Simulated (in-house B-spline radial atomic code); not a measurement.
**Lr⁴⁶⁺: excited configurations in jj coupling**

Aim: the energies of several excited configurations of Lr⁴⁶⁺ above a reference configuration, each from its own self-consistent run.

The numbers are computed with in-house B-spline radial atomic code version 1 (Dirac-Hartree-Fock, average of configuration, Fermi nucleus, basis-set limit), except any that are marked as measured or tabulated.

### Step 1. What is computed

* element: lawrencium (Z = 103)
* charge: +46
* electrons: 57
* configuration: 1s2 2s2 2p6 3s2 3p6 3d10 4s2 4p6 4d10 4f-6 4f+5
* Hamiltonian: Dirac-Coulomb
* nucleus: Fermi, rms radius 5.947 fm

In configurations, a minus sign after the shell means j = l − 1/2 and a plus sign j = l + 1/2; the count of electrons follows.

The run's settings:

```ini
Z = 103
electrons = 57.0
configuration = 1s2 2s2 2p6 3s2 3p6 3d10 4s2 4p6 4d10 4f-6 4f+5
hamiltonian = dirac
method = hf
spin_polarised = False
nucleus = fermi
rms_radius = 5.946506266393366
mass_number = 266
atomic_mass = 266.119874
speed_of_light = 137.035999084
```

The reference is known from an earlier run: -36451.568594 hartree in all. Up to eight levels, counted from the top:

| orbital | occupation | energy (eV) | <r> (bohr) |
| --- | --- | --- | --- |
| 3d5/2 | 6 | -6777.35 | 0.1218 |
| 4s1/2 | 2 | -3956.19 | 0.2605 |
| 4p1/2 | 2 | -3749.58 | 0.2564 |
| 4p3/2 | 4 | -3261.60 | 0.2910 |
| 4d3/2 | 4 | -2941.93 | 0.2814 |
| 4d5/2 | 6 | -2845.66 | 0.2913 |
| 4f5/2 | 6 | -2440.13 | 0.2674 |
| 4f7/2 | 5 | -2411.14 | 0.2719 |

### Step 2. Run with 1s2 2s2 2p6 3s2 3p6 3d10 4s2 4p6 4d-4 4d+5 4f-6 4f+5 6f+1

The settings differ from step 1 so:

```diff
@@ -2,3 +2,3 @@
 electrons = 57.0
-configuration = 1s2 2s2 2p6 3s2 3p6 3d10 4s2 4p6 4d10 4f-6 4f+5
+configuration = 1s2 2s2 2p6 3s2 3p6 3d10 4s2 4p6 4d-4 4d+5 4f-6 4f+5 6f+1
 hamiltonian = dirac
```

Results of the run (chosen fields of its result record, rounded):

```text
status: converged
iterations: 9
energy [hartree]: {"total": -36382.0711396, "kinetic": 48176.2311085, "nuclear": -93002.0900411, "coulomb": 8934.34142914, "exact_exchange": -490.553636117}
breit [hartree]: {"gaunt": 62.80133, "retardation": -6.446243, "frequency_dependence": -1.723652}
qed [hartree]: {"self_energy": 56.38629, "uehling": -17.04325, "wichmann_kroll": 1.016302}
recoil [hartree]: 0.04054277
total_with_corrections [hartree]: -36287.0398093
orbitals [hartree, bohr; first row names the columns]:
  - ["name", "occ", "eps", "<r>"]
  - ["1s1/2", 2.0, -5738.9093, 0.011431]
  - ["2s1/2", 2.0, -1186.4254, 0.047007]
  - ["2p1/2", 2.0, -1150.7105, 0.03737]
  - ["2p3/2", 4.0, -899.15832, 0.049166]
  - ["3s1/2", 2.0, -364.40739, 0.12286]
  - ["3p1/2", 2.0, -348.11003, 0.1146]
  - ["3p3/2", 4.0, -287.3673, 0.13523]
  - ["3d3/2", 4.0, -262.63285, 0.11598]
  - ["3d5/2", 6.0, -251.00932, 0.12188]
  - ["4s1/2", 2.0, -146.88074, 0.25988]
  - ["4p1/2", 2.0, -139.36647, 0.25578]
  - ["4p3/2", 4.0, -121.17347, 0.2901]
  - ["4d3/2", 4.0, -109.61766, 0.2802]
  - ["4d5/2", 5.0, -106.03136, 0.28992]
  - ["4f5/2", 6.0, -91.228924, 0.26584]
  - ["4f7/2", 5.0, -90.061507, 0.27018]
  - ["6f7/2", 1.0, -34.971416, 0.88248]
sum_r [bohr^k]: {"-1": 903.3206, "1": 11.18989, "2": 3.647304}
energy_minus_base [hartree]: 69.4974543
energy_minus_base_with_corrections [hartree]: 69.4130369
```

It took 0.88 s on 1 thread, shared host.

energy_minus_base is the energy less that of the reference run.

### Step 3. 1s2 2s2 2p6 3s2 3p6 3d10 4s2 4p6 4d-3 4d+6 4f-5 4f+6 6p-1

The settings differ from step 2 so:

```diff
@@ -2,3 +2,3 @@
 electrons = 57.0
-configuration = 1s2 2s2 2p6 3s2 3p6 3d10 4s2 4p6 4d-4 4d+5 4f-6 4f+5 6f+1
+configuration = 1s2 2s2 2p6 3s2 3p6 3d10 4s2 4p6 4d-3 4d+6 4f-5 4f+6 6p-1
 hamiltonian = dirac
```

From the record:

```text
status: converged
iterations: 8
energy [hartree]: {"total": -36387.8089554, "kinetic": 48185.3682677, "nuclear": -93019.9568873, "coulomb": 8935.96211397, "exact_exchange": -489.182449688}
breit [hartree]: {"gaunt": 62.78726, "retardation": -6.451381, "frequency_dependence": -1.72475}
qed [hartree]: {"self_energy": 56.40655, "uehling": -17.04701, "wichmann_kroll": 1.01657}
recoil [hartree]: 0.04053302
total_with_corrections [hartree]: -36292.781194
orbitals [hartree, bohr; first row names the columns]:
  - ["name", "occ", "eps", "<r>"]
  - ["1s1/2", 2.0, -5738.8013, 0.011431]
  - ["2s1/2", 2.0, -1186.4056, 0.047008]
  - ["2p1/2", 2.0, -1150.6304, 0.037368]
  - ["2p3/2", 4.0, -899.18734, 0.049168]
  - ["3s1/2", 2.0, -364.39687, 0.12285]
  - ["3p1/2", 2.0, -348.03743, 0.11457]
  - ["3p3/2", 4.0, -287.39653, 0.13524]
  - ["3d3/2", 4.0, -262.41793, 0.11607]
  - ["3d5/2", 6.0, -251.12969, 0.12177]
  - ["4s1/2", 2.0, -146.81294, 0.25983]
  - ["4p1/2", 2.0, -138.97135, 0.25568]
  - ["4p3/2", 4.0, -121.24755, 0.28995]
  - ["4d3/2", 3.0, -109.35735, 0.28013]
  - ["4d5/2", 6.0, -106.0667, 0.28982]
  - ["4f5/2", 5.0, -90.958411, 0.26567]
  - ["4f7/2", 6.0, -90.131204, 0.2701]
  - ["6p1/2", 1.0, -45.090459, 0.76842]
sum_r [bohr^k]: {"-1": 903.4941, "1": 11.0865, "2": 3.430576}
energy_minus_base [hartree]: 63.7596386
energy_minus_base_with_corrections [hartree]: 63.6716522
```

Run time: 0.82 s. Hardware: 1 thread, shared host.

### Step 4. Configuration 1s2 2s2 2p6 3s2 3p6 3d10 4s2 4p6 4d-3 4d+6 4f-6 4f+5 6d-1

The settings differ from step 3 so:

```diff
@@ -2,3 +2,3 @@
 electrons = 57.0
-configuration = 1s2 2s2 2p6 3s2 3p6 3d10 4s2 4p6 4d-3 4d+6 4f-5 4f+6 6p-1
+configuration = 1s2 2s2 2p6 3s2 3p6 3d10 4s2 4p6 4d-3 4d+6 4f-6 4f+5 6d-1
 hamiltonian = dirac
```

From the record:

```text
status: converged
iterations: 9
energy [hartree]: {"total": -36382.6632664, "kinetic": 48171.8741718, "nuclear": -92997.1022276, "coulomb": 8932.61390461, "exact_exchange": -490.049115144}
breit [hartree]: {"gaunt": 62.77658, "retardation": -6.448036, "frequency_dependence": -1.726014}
qed [hartree]: {"self_energy": 56.39328, "uehling": -17.04337, "wichmann_kroll": 1.016309}
recoil [hartree]: 0.04056027
total_with_corrections [hartree]: -36287.6539603
orbitals [hartree, bohr; first row names the columns]:
  - ["name", "occ", "eps", "<r>"]
  - ["1s1/2", 2.0, -5738.959, 0.011431]
  - ["2s1/2", 2.0, -1186.4695, 0.047007]
  - ["2p1/2", 2.0, -1150.6975, 0.037368]
  - ["2p3/2", 4.0, -899.24421, 0.049167]
  - ["3s1/2", 2.0, -364.45648, 0.12286]
  - ["3p1/2", 2.0, -348.13765, 0.1146]
  - ["3p3/2", 4.0, -287.42292, 0.13524]
  - ["3d3/2", 4.0, -262.59563, 0.11612]
  - ["3d5/2", 6.0, -251.10594, 0.12174]
  - ["4s1/2", 2.0, -146.89546, 0.25984]
  - ["4p1/2", 2.0, -139.13062, 0.25571]
  - ["4p3/2", 4.0, -121.29725, 0.28998]
  - ["4d3/2", 3.0, -109.60875, 0.27994]
  - ["4d5/2", 6.0, -106.05347, 0.28994]
  - ["4f5/2", 6.0, -91.104674, 0.26564]
  - ["4f7/2", 5.0, -90.173729, 0.27019]
  - ["6d3/2", 1.0, -39.086486, 0.84669]
sum_r [bohr^k]: {"-1": 903.2721, "1": 11.16106, "2": 3.573994}
energy_minus_base [hartree]: 68.9053276
energy_minus_base_with_corrections [hartree]: 68.7988859
```

Run time: 0.96 s. Hardware: 1 thread, shared host.

Radial density 4πr²n(r) and radial functions P(r) = rR(r):

| r (bohr) | 4πr²n | 4d5/2 | 4f7/2 | 6d3/2 |
| --- | --- | --- | --- | --- |
| 0.00123 | 54.60 | 0.0001 | 0.0000 | 0.0002 |
| 0.00185 | 82.90 | 0.0003 | 0.0000 | 0.0006 |
| 0.00279 | 117.9 | 0.0011 | 0.0000 | 0.0014 |
| 0.00420 | 152.0 | 0.0034 | 0.0000 | 0.0034 |
| 0.00633 | 171.2 | 0.0105 | 0.0001 | 0.0086 |
| 0.00954 | 164.4 | 0.0310 | 0.0006 | 0.0220 |
| 0.0144 | 147.5 | 0.0872 | 0.0027 | 0.0549 |
| 0.0217 | 164.2 | 0.2251 | 0.0113 | 0.1288 |
| 0.0326 | 201.7 | 0.5107 | 0.0433 | 0.2688 |
| 0.0492 | 180.8 | 0.9645 | 0.1509 | 0.4640 |
| 0.0741 | 172.6 | 1.3153 | 0.4434 | 0.5475 |
| 0.112 | 194.6 | 0.8628 | 1.0450 | 0.1834 |
| 0.168 | 125.3 | -0.7153 | 1.7866 | -0.5538 |
| 0.253 | 132.2 | -2.0642 | 2.0271 | -0.5056 |
| 0.382 | 55.05 | -1.5398 | 1.2938 | 0.7610 |
| 0.575 | 3.235 | -0.3838 | 0.3611 | 0.2918 |
| 0.866 | 1.916 | -0.0219 | 0.0281 | -1.3795 |
| 1.31 | 0.2854 | -0.0001 | 0.0003 | -0.5343 |
| 1.97 | 0.0003872 | 0.0000 | 0.0000 | -0.0197 |
| 2.96 | 7.944e-10 | 0.0000 | 0.0000 | 0.0000 |

Clear maxima of the radial density (full grid of the record): 0.0063, 0.033, 0.11, 0.25, 0.87 bohr.

### Step 5. Configuration 1s2 2s2 2p6 3s2 3p6 3d10 4s2 4p6 4d-3 4d+6 4f-4 4f+7 7d-1

The settings differ from step 4 so:

```diff
@@ -2,3 +2,3 @@
 electrons = 57.0
-configuration = 1s2 2s2 2p6 3s2 3p6 3d10 4s2 4p6 4d-3 4d+6 4f-6 4f+5 6d-1
+configuration = 1s2 2s2 2p6 3s2 3p6 3d10 4s2 4p6 4d-3 4d+6 4f-4 4f+7 7d-1
 hamiltonian = dirac
```

From the record:

```text
status: converged
iterations: 8
energy [hartree]: {"total": -36369.5670106, "kinetic": 48154.8139772, "nuclear": -92941.1242067, "coulomb": 8906.0263871, "exact_exchange": -489.28316827}
breit [hartree]: {"gaunt": 62.71617, "retardation": -6.446493, "frequency_dependence": -1.727188}
qed [hartree]: {"self_energy": 56.40076, "uehling": -17.04374, "wichmann_kroll": 1.016331}
recoil [hartree]: 0.04054806
total_with_corrections [hartree]: -36274.6106239
orbitals [hartree, bohr; first row names the columns]:
  - ["name", "occ", "eps", "<r>"]
  - ["1s1/2", 2.0, -5739.5076, 0.011431]
  - ["2s1/2", 2.0, -1187.0158, 0.047006]
  - ["2p1/2", 2.0, -1151.2391, 0.037368]
  - ["2p3/2", 4.0, -899.79549, 0.049167]
  - ["3s1/2", 2.0, -364.95498, 0.12284]
  - ["3p1/2", 2.0, -348.52803, 0.11455]
  - ["3p3/2", 4.0, -287.98689, 0.13524]
  - ["3d3/2", 4.0, -262.86796, 0.11599]
  - ["3d5/2", 6.0, -251.76881, 0.1218]
  - ["4s1/2", 2.0, -147.30252, 0.25976]
  - ["4p1/2", 2.0, -139.35503, 0.25568]
  - ["4p3/2", 4.0, -121.76396, 0.2898]
  - ["4d3/2", 3.0, -109.68599, 0.2801]
  - ["4d5/2", 6.0, -106.64692, 0.28957]
  - ["4f5/2", 4.0, -91.389713, 0.26554]
  - ["4f7/2", 7.0, -90.663707, 0.26987]
  - ["7d3/2", 1.0, -27.603198, 1.2201]
sum_r [bohr^k]: {"-1": 902.7287, "1": 11.53789, "2": 4.439466}
energy_minus_base [hartree]: 82.0015833
energy_minus_base_with_corrections [hartree]: 81.8422223
```

Wall time 0.96 s (1 thread, shared host).

### Step 6. All configurations in order

| net move | configuration | energy above the reference (eV) | with Breit, QED, recoil (eV) | largest <r> (bohr) |
| --- | --- | --- | --- | --- |
| 4d3/2, 4f5/2 → 4f7/2, 6p1/2 | 1s2 2s2 2p6 3s2 3p6 3d10 4s2 4p6 4d-3 4d+6 4f-5 4f+6 6p-1 | 1734.99 | 1732.59 | 0.768 |
| 4d3/2 → 6d3/2 | 1s2 2s2 2p6 3s2 3p6 3d10 4s2 4p6 4d-3 4d+6 4f-6 4f+5 6d-1 | 1875.01 | 1872.11 | 0.847 |
| 4d5/2 → 6f7/2 | 1s2 2s2 2p6 3s2 3p6 3d10 4s2 4p6 4d-4 4d+5 4f-6 4f+5 6f+1 | 1891.12 | 1888.82 | 0.882 |
| 4d3/2, 2×4f5/2 → 2×4f7/2, 7d3/2 | 1s2 2s2 2p6 3s2 3p6 3d10 4s2 4p6 4d-3 4d+6 4f-4 4f+7 7d-1 | 2231.38 | 2227.04 | 1.22 |

At the bottom stands 4d3/2, 4f5/2 → 4f7/2, 6p1/2 (1734.99 eV), at the top 4d3/2, 2×4f5/2 → 2×4f7/2, 7d3/2 (2231.38 eV). Two partly filled shells share a symmetry and can mix in the average, which may lower the energy, for: 4d3/2 → 6d3/2; 4d5/2 → 6f7/2; 4d3/2, 2×4f5/2 → 2×4f7/2, 7d3/2. These are averages over configurations, without correlation, not spectroscopic levels.
